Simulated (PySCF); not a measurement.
# CH₆BF₂OP: core binding energies at several levels of theory, part 3 of 4

PySCF 2.14.0. Atoms count from 0. Earlier steps stand in the parts before.

### Step 8. Core-electron binding energies: SCAN, X2C

The job: settings as JSON, then the geometry in Å.

```
{"job": {"kind": "xps", "basis": "pcX-1"}, "charge": 0, "multiplicity": 1}
F     -1.160730    -1.252672     0.598500
C     -1.770480    -0.224883    -0.093920
F     -2.823620    -0.764211    -0.714289
O     -0.932765     0.279236    -0.991945
B      0.232686     0.989651    -0.522628
P      1.568170    -0.374356     0.177082
H     -2.120422     0.500794     0.665898
H      0.076991     1.717365     0.451584
H      0.881327     1.474558    -1.431336
H      2.886970     0.125551     0.304573
H      1.800144    -1.513712    -0.629746
H      1.400957    -0.985734     1.441948
```

Level: delta-SCF UKS SCAN, pcX-1 on the ionised atom, pcseg-1 elsewhere, spin-free X2C.

Standard output:

```text
ground state, core basis on atom 0 (F), 128 functions
  cycle   1  E = -683.51537555  |g| = 8.90e-01
  cycle   2  E = -683.24987592  |g| = 1.53e+00
  cycle   3  E = -683.65156814  |g| = 1.32e-01
  cycle   4  E = -683.65405855  |g| = 7.42e-02
  cycle   5  E = -683.65491000  |g| = 1.44e-02
  cycle   6  E = -683.65495525  |g| = 5.04e-03
  cycle   7  E = -683.65496350  |g| = 1.32e-03
  cycle   8  E = -683.65496333  |g| = 6.38e-04
  cycle   9  E = -683.65496324  |g| = 1.51e-04
  E(ground) = -683.67879275 Eh
hole in F 1s of atom 0
  cycle   1  E = -657.30529901  |g| = 2.57e+00
  cycle   2  E = -656.96817346  |g| = 2.26e+00
  cycle   3  E = -657.99926908  |g| = 6.94e-01
  cycle   4  E = -658.09848045  |g| = 4.73e-01
  cycle   5  E = -658.17975378  |g| = 6.88e-02
  cycle   6  E = -658.18073420  |g| = 5.15e-02
  cycle   7  E = -658.18162389  |g| = 6.69e-03
  cycle   8  E = -658.18164280  |g| = 2.40e-03
  cycle   9  E = -658.18164596  |g| = 5.36e-04
  cycle  10  E = -658.18164359  |g| = 1.76e-04
  E(ion) = -658.21254619 Eh   <S^2> = 0.7569   hole on atom = 1.000   binding energy = 692.972 eV
ground state, core basis on atom 1 (C), 128 functions
  cycle   1  E = -683.65551718  |g| = 3.95e-02
  cycle   2  E = -683.65528428  |g| = 5.23e-02
  cycle   3  E = -683.65575635  |g| = 9.19e-03
  cycle   4  E = -683.65576716  |g| = 4.19e-03
  cycle   5  E = -683.65577286  |g| = 8.32e-04
  cycle   6  E = -683.65577200  |g| = 2.11e-04
  E(ground) = -683.67622804 Eh
hole in C 1s of atom 1
  cycle   1  E = -672.21665524  |g| = 1.50e+00
  cycle   2  E = -666.83056705  |g| = 3.34e+00
  cycle   3  E = -672.43077442  |g| = 8.30e-01
  cycle   4  E = -672.61774489  |g| = 5.97e-01
  cycle   5  E = -672.73548736  |g| = 1.63e-01
  cycle   6  E = -672.74229176  |g| = 9.73e-02
  cycle   7  E = -672.74581555  |g| = 2.10e-02
  cycle   8  E = -672.74598451  |g| = 8.04e-03
  cycle   9  E = -672.74600903  |g| = 3.94e-03
  cycle  10  E = -672.74601649  |g| = 1.48e-03
  cycle  11  E = -672.74601869  |g| = 5.70e-04
  cycle  12  E = -672.74601838  |g| = 1.87e-04
  E(ion) = -672.76938191 Eh   <S^2> = 0.7725   hole on atom = 1.000   binding energy = 296.790 eV
ground state, core basis on atom 3 (O), 128 functions
  cycle   1  E = -683.66049421  |g| = 4.42e-02
  cycle   2  E = -683.66021033  |g| = 5.57e-02
  cycle   3  E = -683.66081986  |g| = 9.32e-03
  cycle   4  E = -683.66083012  |g| = 5.01e-03
  cycle   5  E = -683.66083215  |g| = 1.14e-03
  cycle   6  E = -683.66083487  |g| = 1.62e-04
  E(ground) = -683.67960409 Eh
hole in O 1s of atom 3
  cycle   1  E = -663.05182410  |g| = 2.22e+00
  cycle   2  E = -662.45496396  |g| = 2.26e+00
  cycle   3  E = -663.75512261  |g| = 5.68e-01
  cycle   4  E = -663.81497688  |g| = 3.79e-01
  cycle   5  E = -663.85990820  |g| = 5.39e-02
  cycle   6  E = -663.86079858  |g| = 1.65e-02
  cycle   7  E = -663.86091127  |g| = 6.61e-03
  cycle   8  E = -663.86092274  |g| = 3.58e-03
  cycle   9  E = -663.86092802  |g| = 5.83e-04
  cycle  10  E = -663.86092897  |g| = 2.67e-04
  E(ion) = -663.88343057 Eh   <S^2> = 0.7610   hole on atom = 1.000   binding energy = 538.681 eV
ground state, core basis on atom 4 (B), 128 functions
  cycle   1  E = -683.65613480  |g| = 2.73e-02
  cycle   2  E = -683.65607328  |g| = 2.69e-02
  cycle   3  E = -683.65620704  |g| = 9.24e-03
  cycle   4  E = -683.65622306  |g| = 3.36e-03
  cycle   5  E = -683.65622605  |g| = 5.05e-04
  cycle   6  E = -683.65622316  |g| = 2.28e-04
  E(ground) = -683.67943074 Eh
hole in B 1s of atom 4
  cycle   1  E = -676.05002828  |g| = 1.17e+00
  cycle   2  E = -675.39796382  |g| = 1.52e+00
  cycle   3  E = -676.41723924  |g| = 2.98e-01
  cycle   4  E = -676.45586701  |g| = 1.47e-01
  cycle   5  E = -676.46223070  |g| = 4.55e-02
  cycle   6  E = -676.46297047  |g| = 1.19e-02
  cycle   7  E = -676.46301523  |g| = 8.12e-03
  cycle   8  E = -676.46304173  |g| = 3.51e-03
  cycle   9  E = -676.46304881  |g| = 1.25e-03
  cycle  10  E = -676.46304969  |g| = 4.75e-04
  E(ion) = -676.48764856 Eh   <S^2> = 0.7716   hole on atom = 1.000   binding energy = 195.698 eV
ground state, core basis on atom 5 (P), 140 functions
  cycle   1  E = -683.77355895  |g| = 2.13e-01
  cycle   2  E = -683.77360453  |g| = 2.95e-02
  cycle   3  E = -683.77357334  |g| = 3.45e-02
  cycle   4  E = -683.77386793  |g| = 4.58e-03
  cycle   5  E = -683.77387149  |g| = 3.19e-03
  cycle   6  E = -683.77387377  |g| = 2.13e-04
  E(ground) = -683.76433575 Eh
hole in P 1s of atom 5
  cycle   1  E = -603.55105507  |g| = 4.71e+00
  cycle   2  E = -601.86327730  |g| = 2.69e+00
  cycle   3  E = -598.99415207  |g| = 2.45e+00
  cycle   4  E = -604.58122353  |g| = 4.79e-01
  cycle   5  E = -604.62113229  |g| = 3.86e-01
  cycle   6  E = -604.68184368  |g| = 9.67e-02
  cycle   7  E = -604.68480893  |g| = 3.16e-02
  cycle   8  E = -604.68525536  |g| = 8.67e-03
  cycle   9  E = -604.68527525  |g| = 4.89e-03
  cycle  10  E = -604.68528399  |g| = 1.01e-03
  cycle  11  E = -604.68528343  |g| = 5.70e-04
  cycle  12  E = -604.68528446  |g| = 2.18e-04
  E(ion) = -604.67782122 Eh   <S^2> = 0.7520   hole on atom = 1.000   binding energy = 2152.054 eV
hole in P 2p of atom 5
  cycle   1  E = -678.28545435  |g| = 1.38e+00
  cycle   2  E = -677.84008962  |g| = 1.39e+00
  cycle   3  E = -678.55053581  |g| = 4.54e-01
  cycle   4  E = -678.64611267  |g| = 2.07e-01
  cycle   5  E = -678.65803429  |g| = 9.34e-02
  cycle   6  E = -678.66162377  |g| = 2.11e-02
  cycle   7  E = -678.66175485  |g| = 1.00e-02
  cycle   8  E = -678.66178838  |g| = 2.69e-03
  cycle   9  E = -678.66179224  |g| = 8.58e-04
  cycle  10  E = -678.66179240  |g| = 5.28e-04
  cycle  11  E = -678.66179332  |g| = 2.99e-04
  E(ion) = -678.66350612 Eh   <S^2> = 0.7534   hole on atom = 1.002   binding energy = 138.801 eV
  2p3/2 = 138.576 eV   2p1/2 = 139.463 eV
```

It took 27 s on 1 thread of Arm Neoverse V2, shared host; peak memory 0.57 GiB.

Binding energies by hole, beside the orbital energy of the ground state; the difference holds orbital relaxation and, for a density functional, its self-interaction error:

| hole | stands for | environment | ΔSCF (eV; 2p as the shell's mean) | −ε (eV) | ⟨S²⟩ |
| --- | --- | --- | --- | --- | --- |
| F1s on F0 | F0, F2 | fluorine of a CF2 group | 692.97 | 666.5 | 0.757 |
| C1s on C1 | C1 | sp3 CH bonded to 2 F and O | 296.79 | 278.9 | 0.773 |
| O1s on O3 | O3 | oxygen bonded to C, B | 538.68 | 516.8 | 0.761 |
| B1s on B4 | B4 | boron bonded to O, P, 2 H | 195.70 | 180.0 | 0.772 |
| P1s on P5 | P5 | phosphorus bonded to B, 3 H | 2152.05 | 2094.5 | 0.752 |
| P2p on P5 | P5 | phosphorus bonded to B, 3 H | 138.87 | 127.5 | 0.753 |

Each hole run stands for the others of its class of like atoms.

With the spin-orbit splitting: P5 2p3/2 138.58, 2p1/2 139.46 eV. The table gives each 2p level as the mean over the whole 2p shell (two parts 2p3/2, one part 2p1/2), which differs a little from the single hole in the log.

### Step 9. Core holes by ΔSCF: SCAN, X2C

Settings changed since step 8:

```diff
@@ -1,2 +1,2 @@
-{"job": {"kind": "xps", "basis": "pcX-1"}, "charge": 0, "multiplicity": 1}
+{"job": {"kind": "xps", "basis": "def2-TZVP"}, "charge": 0, "multiplicity": 1}
 F     -1.160730    -1.252672     0.598500
```

Level: delta-SCF UKS SCAN, def2-TZVP on the ionised atom, pcseg-1 elsewhere, spin-free X2C.

Standard output:

```text
ground state, core basis on atom 0 (F), 135 functions
  cycle   1  E = -683.57339828  |g| = 8.87e-01
  cycle   2  E = -683.29753712  |g| = 1.55e+00
  cycle   3  E = -683.71161680  |g| = 1.22e-01
  cycle   4  E = -683.71365591  |g| = 7.58e-02
  cycle   5  E = -683.71457706  |g| = 1.44e-02
  cycle   6  E = -683.71462244  |g| = 5.65e-03
  cycle   7  E = -683.71462942  |g| = 1.64e-03
  cycle   8  E = -683.71462919  |g| = 7.70e-04
  cycle   9  E = -683.71462853  |g| = 1.42e-04
  E(ground) = -683.73830109 Eh
hole in F 1s of atom 0
  cycle   1  E = -657.35451183  |g| = 2.46e+00
  cycle   2  E = -657.04100935  |g| = 2.04e+00
  cycle   3  E = -658.01215202  |g| = 7.38e-01
  cycle   4  E = -658.15297185  |g| = 4.30e-01
  cycle   5  E = -658.21849341  |g| = 7.11e-02
  cycle   6  E = -658.21961068  |g| = 5.13e-02
  cycle   7  E = -658.22049405  |g| = 6.84e-03
  cycle   8  E = -658.22051146  |g| = 2.50e-03
  cycle   9  E = -658.22051529  |g| = 5.48e-04
  cycle  10  E = -658.22051459  |g| = 1.79e-04
  E(ion) = -658.25176184 Eh   <S^2> = 0.7567   hole on atom = 1.000   binding energy = 693.524 eV
ground state, core basis on atom 1 (C), 135 functions
  cycle   1  E = -683.68471064  |g| = 8.35e-02
  cycle   2  E = -683.68263199  |g| = 1.42e-01
  cycle   3  E = -683.68571483  |g| = 9.16e-03
  cycle   4  E = -683.68572964  |g| = 4.40e-03
  cycle   5  E = -683.68573090  |g| = 7.82e-04
  cycle   6  E = -683.68573209  |g| = 2.81e-04
  E(ground) = -683.70650102 Eh
hole in C 1s of atom 1
  cycle   1  E = -672.24946218  |g| = 1.47e+00
  cycle   2  E = -666.91504425  |g| = 3.17e+00
  cycle   3  E = -672.42399619  |g| = 8.55e-01
  cycle   4  E = -672.63888173  |g| = 5.93e-01
  cycle   5  E = -672.75717219  |g| = 1.52e-01
  cycle   6  E = -672.76215671  |g| = 9.97e-02
  cycle   7  E = -672.76596321  |g| = 2.33e-02
  cycle   8  E = -672.76617101  |g| = 7.64e-03
  cycle   9  E = -672.76619180  |g| = 3.85e-03
  cycle  10  E = -672.76619900  |g| = 1.59e-03
  cycle  11  E = -672.76619984  |g| = 5.89e-04
  cycle  12  E = -672.76620199  |g| = 1.99e-04
  E(ion) = -672.78964669 Eh   <S^2> = 0.7709   hole on atom = 1.000   binding energy = 297.063 eV
ground state, core basis on atom 3 (O), 135 functions
  cycle   1  E = -683.70222410  |g| = 4.71e-02
  cycle   2  E = -683.70136259  |g| = 8.30e-02
  cycle   3  E = -683.70258565  |g| = 8.27e-03
  cycle   4  E = -683.70259969  |g| = 2.78e-03
  cycle   5  E = -683.70259764  |g| = 7.47e-04
  cycle   6  E = -683.70259979  |g| = 3.15e-04
  E(ground) = -683.72218820 Eh
hole in O 1s of atom 3
  cycle   1  E = -663.09051263  |g| = 2.14e+00
  cycle   2  E = -662.52395711  |g| = 2.06e+00
  cycle   3  E = -663.75131604  |g| = 6.20e-01
  cycle   4  E = -663.84230298  |g| = 3.63e-01
  cycle   5  E = -663.88279002  |g| = 5.78e-02
  cycle   6  E = -663.88387365  |g| = 1.72e-02
  cycle   7  E = -663.88399656  |g| = 5.94e-03
  cycle   8  E = -663.88400530  |g| = 3.51e-03
  cycle   9  E = -663.88400910  |g| = 5.70e-04
  cycle  10  E = -663.88401005  |g| = 2.76e-04
  E(ion) = -663.90688564 Eh   <S^2> = 0.7609   hole on atom = 1.000   binding energy = 539.202 eV
ground state, core basis on atom 4 (B), 135 functions
  cycle   1  E = -683.67131704  |g| = 7.92e-02
  cycle   2  E = -683.66906328  |g| = 1.35e-01
  cycle   3  E = -683.67240443  |g| = 1.25e-02
  cycle   4  E = -683.67243682  |g| = 3.80e-03
  cycle   5  E = -683.67243768  |g| = 9.53e-04
  cycle   6  E = -683.67243917  |g| = 2.65e-04
  E(ground) = -683.69548129 Eh
hole in B 1s of atom 4
  cycle   1  E = -676.06420521  |g| = 1.15e+00
  cycle   2  E = -675.45585378  |g| = 1.40e+00
  cycle   3  E = -676.40560545  |g| = 3.35e-01
  cycle   4  E = -676.45999423  |g| = 1.36e-01
  cycle   5  E = -676.46528732  |g| = 4.69e-02
  cycle   6  E = -676.46608705  |g| = 1.08e-02
  cycle   7  E = -676.46614043  |g| = 5.57e-03
  cycle   8  E = -676.46615722  |g| = 3.02e-03
  cycle   9  E = -676.46616331  |g| = 1.22e-03
  cycle  10  E = -676.46616547  |g| = 4.35e-04
  E(ion) = -676.49125898 Eh   <S^2> = 0.7686   hole on atom = 1.000   binding energy = 196.037 eV
ground state, core basis on atom 5 (P), 137 functions
  cycle   1  E = -683.69616980  |g| = 2.64e-02
  cycle   2  E = -683.69610268  |g| = 2.93e-02
  cycle   3  E = -683.69634346  |g| = 7.32e-03
  cycle   4  E = -683.69635004  |g| = 3.95e-03
  cycle   5  E = -683.69635222  |g| = 2.94e-04
  E(ground) = -683.68836647 Eh
hole in P 1s of atom 5
  cycle   1  E = -603.45396158  |g| = 3.19e+00
  cycle   2  E = -600.51963359  |g| = 2.72e+00
  cycle   3  E = -598.73361987  |g| = 2.47e+00
  cycle   4  E = -604.35034311  |g| = 4.66e-01
  cycle   5  E = -604.39093868  |g| = 4.11e-01
  cycle   6  E = -604.45871486  |g| = 8.19e-02
  cycle   7  E = -604.46120024  |g| = 2.37e-02
  cycle   8  E = -604.46143200  |g| = 7.54e-03
  cycle   9  E = -604.46144963  |g| = 3.40e-03
  cycle  10  E = -604.46145308  |g| = 8.60e-04
  cycle  11  E = -604.46145480  |g| = 5.19e-04
  cycle  12  E = -604.46145323  |g| = 2.15e-04
  E(ion) = -604.45549344 Eh   <S^2> = 0.7519   hole on atom = 1.000   binding energy = 2156.036 eV
hole in P 2p of atom 5
  cycle   1  E = -678.20611627  |g| = 1.33e+00
  cycle   2  E = -676.01431581  |g| = 2.10e+00
  cycle   3  E = -678.33431884  |g| = 7.02e-01
  cycle   4  E = -678.55065898  |g| = 2.65e-01
  cycle   5  E = -678.56783083  |g| = 1.61e-01
  cycle   6  E = -678.57730386  |g| = 3.69e-02
  cycle   7  E = -678.57778299  |g| = 1.43e-02
  cycle   8  E = -678.57785443  |g| = 3.60e-03
  cycle   9  E = -678.57786237  |g| = 1.45e-03
  cycle  10  E = -678.57786350  |g| = 8.90e-04
  cycle  11  E = -678.57786380  |g| = 4.61e-04
  E(ion) = -678.58226127 Eh   <S^2> = 0.7535   hole on atom = 1.002   binding energy = 138.944 eV
  2p3/2 = 138.731 eV   2p1/2 = 139.605 eV
```

Wall time 30 s (1 thread of Arm Neoverse V2, shared host); peak memory 0.57 GiB.

Binding energies by hole, beside the orbital energy of the ground state; the difference holds orbital relaxation and, for a density functional, its self-interaction error:

| hole | stands for | environment | ΔSCF (eV; 2p as the shell's mean) | −ε (eV) | ⟨S²⟩ |
| --- | --- | --- | --- | --- | --- |
| F1s on F0 | F0, F2 | fluorine of a CF2 group | 693.52 | 666.9 | 0.757 |
| C1s on C1 | C1 | sp3 CH bonded to 2 F and O | 297.06 | 278.8 | 0.771 |
| O1s on O3 | O3 | oxygen bonded to C, B | 539.20 | 516.9 | 0.761 |
| B1s on B4 | B4 | boron bonded to O, P, 2 H | 196.04 | 180.1 | 0.769 |
| P1s on P5 | P5 | phosphorus bonded to B, 3 H | 2156.04 | 2095.5 | 0.752 |
| P2p on P5 | P5 | phosphorus bonded to B, 3 H | 139.02 | 127.6 | 0.754 |

Each hole run stands for the others of its class of like atoms.

With the spin-orbit splitting: P5 2p3/2 138.73, 2p1/2 139.61 eV. The table gives each 2p level as the mean over the whole 2p shell (two parts 2p3/2, one part 2p1/2), which differs a little from the single hole in the log.

(Continued in part 4 of 4.)
